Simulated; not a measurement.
# InPtCl3: one candidate of a structure search, part 2 of 2

Where does this trial cell of InPtCl3 go when cell and atoms are let free?

DFT PBE, scalar-relativistic, plane waves, PAW. The steps go on from the part before.

## 4. Final relaxation

The end of the coarse run is made exact in the group found at a tolerance of 0.06 Å and reduced to its primitive cell.

The input, input.yaml:

```yaml
crystal:
  lattice:
    - [5.1289554245, 0.0, 0.0]
    - [0.0, 5.1289554245, 0.0]
    - [0.0, 0.0, 5.1289554245]
  atoms:
    - { symbol: In, position: [0.5, 0.5, 0.5] }
    - { symbol: Pt, position: [0.0, 0.0, 0.0] }
    - { symbol: Cl, position: [0.5, 0.5, 0.0] }
    - { symbol: Cl, position: [0.0, 0.5, 0.5] }
    - { symbol: Cl, position: [0.5, 0.0, 0.5] }
basis:
  ecutwfc: 420
kpoints:
  mp_grid: { grid: [8, 8, 8] }
hamiltonian:
  xc: pbe
scf:
  occupations: { method: gaussian, width: 0.1 }
output:
  forces: true
  stress: true
  eigenvalues: true
  write_density: true
  write_potential: true
  elf: true
  volumetric_format: npy
relax:
  adjacent_minimum: "off"
  f_tol: 0.01
  max_steps: 80
  cell: { stress_tol: 0.05 }
```

Started as:

```
> dft run input.yaml --threads 1 --pin off --max-ram 2048MiB --backend cpu --events-out ev --progress --plain --runs-dir out
```

Log:

```text
Warning: RAYON_NUM_THREADS=1 ignored (pool sized by the plan → 1); use --threads N
Engine: dft, aarch64-unknown-linux-gnu
Pseudopotentials: kind: paw
Pseudopotential: In, paw, valence charge 13, recommended cutoff 420 eV (normal), In.paw
Pseudopotential: Pt, paw, valence charge 18, recommended cutoff 420 eV (normal), Pt.paw
Pseudopotential: Cl, paw, valence charge 7, recommended cutoff 420 eV (normal), Cl.paw
Functional definition: PBE
  parameter kappa = 0.804
  parameter beta = 0.06672455060314922
  exchange = pbe_x(kappa = kappa, mu = beta*pi^2/3)
  correlation = pbe_c(beta = beta)
Crystal: 5 atoms, lattice volume = 134.923 Å³
Basis set: ecut = 420 eV, 2601 PW (Γ), exchange–correlation on 72×72×72 points (8 copies of the dense FFT grid, shifted against one another)
Bands: 32, of which v1, the nominal top of the filled ones, is band 26 counted from 1 (25 counted from 0)
Symmetry: 48 space group operations
Space group: Pm-3m (ITA 221), of the structure as read, at distance tolerance 5.1e-5 Å
k-points: 35 of 512
Non-local potential: In, projectors of the file, l = 0: 2, l = 1: 2, l = 2: 2, l = 3: 2
Non-local potential: Pt, projectors of the file, l = 0: 3, l = 1: 2, l = 2: 2, l = 3: 1
Non-local potential: Cl, projectors of the file, l = 0: 2, l = 1: 2, l = 2: 2
PAW form: soft (Blöchl's): semilocal exchange-correlation on the pseudo side does not see the compensation charge
PAW one-centre angular grid: In, 590 points (default); XC on 64 Gauss nodes
PAW one-centre angular grid: Pt, 590 points (default); XC on 64 Gauss nodes
PAW one-centre angular grid: Cl, 110 points (default); XC on 64 Gauss nodes
Initial density: superposition of atomic densities (neutral atoms: chi_scale 0, normalization atom), corrected by the library's trained network
Initial wavefunctions: pseudopotential atomic-orbital guess
Functional: x = pbe(κ = 0.804, μ = 0.2195149727645171), c = pbe(β = 0.06672455060314922)
SCF iter   1: F=—  HF=-21358.310709 eV  |F-HF|=—  |Δ(HF+E_count)|=         —  Δρ=9.45e-3  dr2=2.12e-1  ethr=1.77e-3  ⟨swp⟩=6.3  Hψ=4769  notcnv=0
preconditioner: auto → LDOS  [metal: Δε(μ)=0.084 eV  Ē_g=11.180 eV  σ=0.100 eV  W_gap=0.45  n_scr=26 (ndim 8)  ℏωp=21.2 eV  f_vac=0.030  D(μ)=9.09/eV (n_scr^D=92)  β→1.0]
SCF iter   2: F=—  HF=-21358.282545 eV  |F-HF|=—  |Δ(HF+E_count)|=   2.82e-2  Δρ=3.33e-3  dr2=1.45e-2  ethr=4.07e-4  ⟨swp⟩=2.0  Hψ=1622  notcnv=0  defer=1
SCF iter   3: F=—  HF=-21358.283105 eV  |F-HF|=—  |Δ(HF+E_count)|=   5.60e-4  Δρ=2.56e-3  dr2=1.58e-2  ethr=2.79e-5  ⟨swp⟩=2.0  Hψ=1995  notcnv=0  defer=2
SCF iter   4: F=—  HF=-21358.280985 eV  |F-HF|=—  |Δ(HF+E_count)|=   2.12e-3  Δρ=2.80e-4  dr2=7.38e-5  ethr=2.79e-5  ⟨swp⟩=2.0  Hψ=1250  notcnv=0  defer=2
SCF iter   5: F=—  HF=-21358.281024 eV  |F-HF|=—  |Δ(HF+E_count)|=   3.89e-5  Δρ=5.89e-5  dr2=6.03e-6  ethr=1.42e-7  ⟨swp⟩=2.0  Hψ=1964  notcnv=0  defer=2
SCF iter   6: F=—  HF=-21358.281025 eV  |F-HF|=—  |Δ(HF+E_count)|=   8.00e-7  Δρ=1.79e-5  dr2=4.07e-7  ethr=1.16e-8  ⟨swp⟩=2.5  Hψ=1812  notcnv=0  defer=2
SCF iter   7: F=-21358.281025 eV  HF=-21358.281025 eV  |F-HF|=2.24e-8  |Δ(HF+E_count)|=   4.42e-8  Δρ=5.17e-6  dr2=2.85e-8  ethr=1.92e-10  ⟨swp⟩=12.7  Hψ=8055  notcnv=0
SCF 1 converged in 7 iterations: F = -21358.281025 eV  dr2 = 2.85e-8
relax step   1: F+E_penalty+E_count = -21358.28102495 eV  Δ(F+E_penalty+E_count) = +0.000e0 eV  max|allowed force component| = 9.377e-29 eV/Å  Δτ_max = 0.0000 Å  P = +0.133 GPa  Ω = 134.923 Å³  (7 SCF iters, dr2 threshold 1.00e-7 eV, accepted)
Crystal: 5 atoms, lattice volume = 135.305 Å³
Initial density: handed on by an earlier stage of this run
Initial wavefunctions: those handed on with the density
iter 1 solved again at ethr=8.37e-7 eV; its pass at ethr=3.10e-3 eV (dr2=4.35e-4 eV) is discarded
SCF iter   1: F=—  HF=-21358.281179 eV  |F-HF|=—  |Δ(HF+E_count)|=         —  Δρ=2.89e-4  dr2=3.66e-4  ethr=8.37e-7  ⟨swp⟩=2.8  Hψ=5205  notcnv=0
preconditioner: auto → LDOS  [metal: Δε(μ)=0.024 eV  Ē_g=11.172 eV  σ=0.100 eV  W_gap=0.13  n_scr=26 (ndim 8)  ℏωp=21.2 eV  f_vac=0.031  D(μ)=11.96/eV (n_scr^D=146)  β→1.0]
SCF iter   2: F=—  HF=-21358.281146 eV  |F-HF|=—  |Δ(HF+E_count)|=   3.37e-5  Δρ=1.44e-4  dr2=7.94e-5  ethr=7.03e-7  ⟨swp⟩=1.0  Hψ=1120  notcnv=0
SCF iter   3: F=—  HF=-21358.281184 eV  |F-HF|=—  |Δ(HF+E_count)|=   3.80e-5  Δρ=7.38e-5  dr2=7.58e-6  ethr=1.53e-7  ⟨swp⟩=2.0  Hψ=1280  notcnv=0
SCF iter   4: F=—  HF=-21358.281178 eV  |F-HF|=—  |Δ(HF+E_count)|=   5.55e-6  Δρ=2.40e-5  dr2=1.36e-6  ethr=1.46e-8  ⟨swp⟩=2.0  Hψ=1628  notcnv=0
SCF iter   5: F=-21358.281178 eV  HF=-21358.281178 eV  |F-HF|=5.38e-9  |Δ(HF+E_count)|=   8.84e-8  Δρ=2.96e-6  dr2=1.39e-8  ethr=8.48e-11  ⟨swp⟩=7.1  Hψ=7585  notcnv=0
SCF 2 converged in 5 iterations: F = -21358.281178 eV  dr2 = 1.39e-8
relax step   2: F+E_penalty+E_count = -21358.28117795 eV  Δ(F+E_penalty+E_count) = -1.530e-4 eV  max|allowed force component| = 1.310e-29 eV/Å  Δτ_max = 0.0000 Å  P = +0.043 GPa  Ω = 135.305 Å³  energy of the carried Pulay correction = -5.604e-5 eV  (5 SCF iters, dr2 threshold 4.41e-8 eV, accepted)
Initial wavefunctions: pseudopotential atomic-orbital guess (no wavefunctions were taken with the density)
iter 1 solved again at ethr=3.96e-7 eV; its pass at ethr=3.10e-3 eV (dr2=2.06e-4 eV) is discarded
SCF iter   1: F=—  HF=-21358.281162 eV  |F-HF|=—  |Δ(HF+E_count)|=         —  Δρ=3.27e-5  dr2=4.52e-8  ethr=3.96e-7  ⟨swp⟩=3.0  Hψ=7207  notcnv=0
eigensolver tolerance schedule: the retry pair's looser diagonalisation over-reported the residual by 4550.00 of it (diagonalisation noise at 1.39 of the residual, at the tolerance the schedule requests for it); recorded, not acted on — ethr = c·dr2/N_el stays at c = 1.0e-1
preconditioner: auto → LDOS  [metal: Δε(μ)=0.019 eV  Ē_g=11.172 eV  σ=0.100 eV  W_gap=0.11  n_scr=26 (ndim 8)  ℏωp=21.2 eV  f_vac=0.031  D(μ)=11.88/eV (n_scr^D=146)  β→1.0]
SCF iter   2: F=—  HF=-21358.281245 eV  |F-HF|=—  |Δ(HF+E_count)|=   8.29e-5  Δρ=2.28e-6  dr2=6.12e-9  ethr=8.70e-11  ⟨swp⟩=3.1  Hψ=2635  notcnv=0
SCF iter   3: F=—  HF=-21358.281245 eV  |F-HF|=—  |Δ(HF+E_count)|=   2.04e-9  Δρ=1.08e-6  dr2=2.28e-9  ethr=1.18e-11  ⟨swp⟩=2.1  Hψ=1685  notcnv=0
SCF iter   4: F=—  HF=-21358.281245 eV  |F-HF|=—  |Δ(HF+E_count)|=   2.10e-9  Δρ=6.06e-7  dr2=9.78e-10  ethr=4.38e-12  ⟨swp⟩=2.3  Hψ=1708  notcnv=0
SCF iter   5: F=—  HF=-21358.281245 eV  |F-HF|=—  |Δ(HF+E_count)|=  8.91e-10  Δρ=3.31e-7  dr2=2.27e-10  ethr=1.88e-12  ⟨swp⟩=1.0  Hψ=1120  notcnv=0
SCF iter   6: F=-21358.281245 eV  HF=-21358.281245 eV  |F-HF|=4.00e-11  |Δ(HF+E_count)|=  7.35e-10  Δρ=1.35e-7  dr2=4.82e-11  ethr=1.00e-12  ⟨swp⟩=5.0  Hψ=5202  notcnv=0
SCF 3 converged in 6 iterations: F = -21358.281245 eV  dr2 = 4.82e-11
relax step   3: F+E_penalty+E_count = -21358.28124465 eV  Δ(F+E_penalty+E_count) = -6.670e-5 eV  max|allowed force component| = 2.998e-30 eV/Å  Δτ_max = 0.0000 Å  P = +0.043 GPa  Ω = 135.305 Å³  stress off target by 4.25e-2 GPa  SCF on the basis re-selected at this cell (its energy is not comparable with the rows above)  (6 SCF iters)
basis re-selected at this cell: Δ(F+E_penalty+E_count) = -6.670e-5 eV, ΔP = -0.000 GPa vs the last step (what re-selecting the basis moved, of the pressure what is left beyond the Pulay correction that the steps carried, after the strain that the cell walked since its last selection, with what the two solves' SCF thresholds leave and, on support functions, any second-order correction that the steps lacked; it is no measure of the basis error at this ecutwfc). This SCF's stress stands 4.25e-2 GPa from its target on what of the cell is left free (relax.cell.stress_tol is 5.00e-2 GPa) and its largest allowed force component is 3.00e-30 eV/Å (relax.f_tol is 1.00e-2 eV/Å): within both
SCF converged after 6 iterations
Free energy (F): -21358.281245 eV
Harris-Foulkes:  -21358.281245 eV  (|F-HF|=4.00e-11)
Internal energy: -21358.221862 eV  (E = F + TS)
E sigma→0 (E₀):  -21358.251553 eV
Entropy (-TS):   -0.059383 eV (-11.877 meV/atom)
Fermi energy:    5.459840 eV
--- Per-component energies (eV) ---
  E_band       = -521.227539
  E_kinetic    = 1364.693316
  E_local      = -4793.406990  (includes V_loc(G=0)·N_el)
  E_nonlocal   = 660.719673
  E_hartree    = 1795.769230
  E_xc         = -791.225945
  E_vxc        = -758.281080  (∫ρ·V_xc dr)
  E_paw        = -15590.527901  (= ΣΔE_a)
  E_vpaw       = -586.491685  (= ΣTr[D̂ρ^β])
  E_aug_tail   = 0.000512  (compensation charges beyond the density's cutoff)
  E_ewald      = -4004.243756
  E_smearing   = -0.059383  (= −TS)
  E_closure    = 0.000000  (closes the sum)
  Σ components = -21358.281245   (vs F -21358.281245, Δ=0.00e0)
--- Forces (eV/Å), atoms counted from 1 ---
  atom   1  In     0.00000000     0.00000000    -0.00000000
  atom   2  Pt    -0.00000000     0.00000000     0.00000000
  atom   3  Cl    -0.00000000     0.00000000    -0.00000000
  atom   4  Cl     0.00000000     0.00000000    -0.00000000
  atom   5  Cl    -0.00000000     0.00000000    -0.00000000
  max |Σ_I F_I| component: 6.97e-30 eV/Å
--- Stress (GPa, compression-positive) ---
        0.042525       0.000000      -0.000000
        0.000000       0.042525       0.000000
       -0.000000       0.000000       0.042525
  P = ⅓ Tr σ = 0.0425 GPa (0.425 kbar)
--- Band table (eV; the first three rows and the last of 35) ---
  k-point 0: bands = ["-89.9571", "-44.3235", "-44.3235", "-44.3235", "-10.7313", "-10.7313", "-10.6026", "-9.5150", "-9.5150", "-9.5150", "-8.4199", "-8.4199", "-0.1648", "-0.1648", "-0.1648", "2.5630", "2.5630", "2.5630", "2.5641", "2.5641", "2.5641", "3.0391", "5.0364", "5.0999", "5.0999", "5.1660", "5.1660", "5.1660", "12.5161", "12.5161", "12.5161", "12.9276"]
  k-point 1: bands = ["-89.9571", "-44.3235", "-44.3235", "-44.3235", "-10.7309", "-10.7028", "-10.5671", "-9.5158", "-9.5158", "-9.5150", "-8.5198", "-8.4194", "-0.2149", "-0.1421", "-0.1421", "2.2221", "2.5249", "2.5249", "2.5251", "2.5541", "2.5541", "3.5827", "5.1186", "5.1408", "5.1681", "5.2042", "5.2042", "5.2207", "11.9433", "12.2993", "12.2993", "12.5312"]
  k-point 2: bands = ["-89.9570", "-44.3235", "-44.3235", "-44.3235", "-10.7299", "-10.6724", "-10.4148", "-9.5179", "-9.5179", "-9.5149", "-8.7876", "-8.4184", "-0.3124", "-0.0849", "-0.0849", "1.8440", "2.4305", "2.4305", "2.4363", "2.5319", "2.5319", "4.5334", "5.1671", "5.1730", "5.2337", "5.2958", "5.2958", "5.6739", "10.8690", "11.9742", "11.9742", "12.5699"]
  k-point 34: bands = ["-89.9571", "-44.3235", "-44.3235", "-44.3235", "-9.9678", "-9.9678", "-9.9678", "-9.7363", "-9.7363", "-9.5270", "-9.5270", "-9.5270", "-2.9491", "1.3886", "1.3886", "1.3886", "2.4159", "2.4159", "3.1952", "3.1952", "3.1952", "5.1541", "5.1541", "5.1541", "5.2957", "5.2957", "5.4699", "8.8529", "8.8529", "8.8529", "9.8427", "12.1452"]
--- Relaxed structure (2 steps of the walk, 2 accepted, 1 SCFs on fresh bases) ---
  F+E_penalty+E_count = -21358.28124465 eV   max|allowed force component| = 2.998e-30 eV/Å   (the final SCF, on the basis selected at the relaxed cell)
  cell:  # Å, volume = 135.3053 Å³
    - [5.133792352167033, -2.658184558659466e-35, -3.209883240645393e-35]
    - [-2.658184558659466e-35, 5.133792352167033, 0.0]
    - [0.0, 0.0, 5.133792352167033]
  atoms:
    - { symbol: In, position: [0.5, 0.5, 0.5] }
    - { symbol: Pt, position: [-4.6937675047521655e-37, -6.356143496018557e-38, 2.2002035178525775e-37] }
    - { symbol: Cl, position: [0.5, 0.5, 2.4446705753917523e-38] }
    - { symbol: Cl, position: [-2.7380310444387653e-37, 0.5, 0.5] }
    - { symbol: Cl, position: [0.5, 3.2758585710249468e-37, 0.5] }
```

Run time: 29 s. Hardware: 1 thread of Arm Neoverse V1, shared host; peak memory 0.45 GiB.

The steps of the relaxation:

| step | energy from step 1 (eV/cell) | largest force component (eV/Å) | pressure (GPa) | volume (Å³) |
| --- | --- | --- | --- | --- |
| 1 | 0.0000 | 0.0000 | 0.13 | 134.92 |
| 2 | -0.0002 | 0.0000 | 0.04 | 135.31 |
| 3 | -0.0002 | 0.0000 | 0.04 | 135.31 |

Step 1 is the start. Step 3 repeats the geometry before it on a plane-wave basis chosen anew for that cell, so its energy need not be comparable with the rows above.

|  | before | after | change |
| --- | --- | --- | --- |
| a (Å) | 5.129 | 5.134 | +0.1 % |
| b (Å) | 5.129 | 5.134 | +0.1 % |
| c (Å) | 5.129 | 5.134 | +0.1 % |
| volume (Å³/atom) | 26.98 | 27.06 | +0.3 % |
| shortest distance (Å) | 2.564 | 2.567 | +0.1 % |
| space group (0.01 Å) | Pm-3m | Pm-3m | same |

The run keeps the 48 symmetry operations of the start, so it could not have lowered the symmetry.

Density in a lattice plane of the grid's cell (edges 5.13 and 5.13 Å, at 0.500 of the third edge), which holds In and Cl.

Ten even steps from '0' (-0.26 e/Å³) to '9' (13.14 e/Å³):
```
000000000111011100000000
000000000011111000000000
000000000000100000000000
000000000000000000000000
000000000000000000000000
000000000000000000000000
100000000001110000000000
111000000123332100000011
011100000136763100000111
001100000258985200000110
011100000136763100000111
111000000123332100000011
100000000001110000000000
000000000000000000000000
000000000000000000000000
000000000000000000000000
000000000000100000000000
000000000011111000000000
000000000111011100000000
000000000110001100000000
```
Columns run along the first of these edges and rows up along the second, over one cell in 24 and 20 even steps from the bottom left corner. Atoms in the plane (fractional): In at (0.50, 0.50), Cl at (0.50, 0.00), Cl at (1.00, 0.50).

ELF in the same plane.

Ten even steps from '0' (0.00) to '9' (0.89):
```
000013799986468999731000
000002579998889997520000
000000257899999875200000
332100024677777642000123
776410011233333211001467
998742111112221111124789
999974211222222211247999
999986312221012221368999
568986322200000222368986
247997322100000122379974
568986322200000222368986
999986312221012221368999
999974211222222211247999
998742111112221111124789
776410011233333211001467
332100024677777642000123
000000257899999875200000
000002579998889997520000
000013799986468999731000
000014799984248999741000
```
Columns run along the first of these edges and rows up along the second, over one cell in 24 and 20 even steps from the bottom left corner. Atoms in the plane (fractional): In at (0.50, 0.50), Cl at (0.50, 0.00), Cl at (1.00, 0.50).

Both are smooth fields of the valence electrons: close to the nuclei they are not physical.

The highest ELF values outside the cores: 0.89 in the shell around Cl, 0.8 Å from Cl; 0.89 beside Cl, off the lines to its neighbours, 0.8 Å from Cl.

## 5. Outcome

What follows sums up all 2 parts. Changes of volume or cell count from the first structure of part 1.

```
                                                              quantity                                                                      value
                                symmetry at the end (tolerance 0.05 Å)                                                space group Pm-3m (No. 221)
                                                     conventional cell  a = 5.134 Å, b = 5.134 Å, c = 5.134 Å, α = 90.00°, β = 90.00°, γ = 90.00°
                                                                volume                                                              27.06 Å³/atom
energy over the elements (uncorrected; H, N, O, F and Cl as molecules)                                                              +0.19 eV/atom
                                                       gap on the mesh                                                               none (metal)
```

In words: The space group Pm-3m (No. 221) is kept, and the volume per atom grows by 12.3 % from the first guess. The formation energy is positive, so the separate elements lie lower. No finished test with a distortion of lower symmetry is shown, so the end may be a saddle point. The runs treat Pt without spin-orbit coupling.
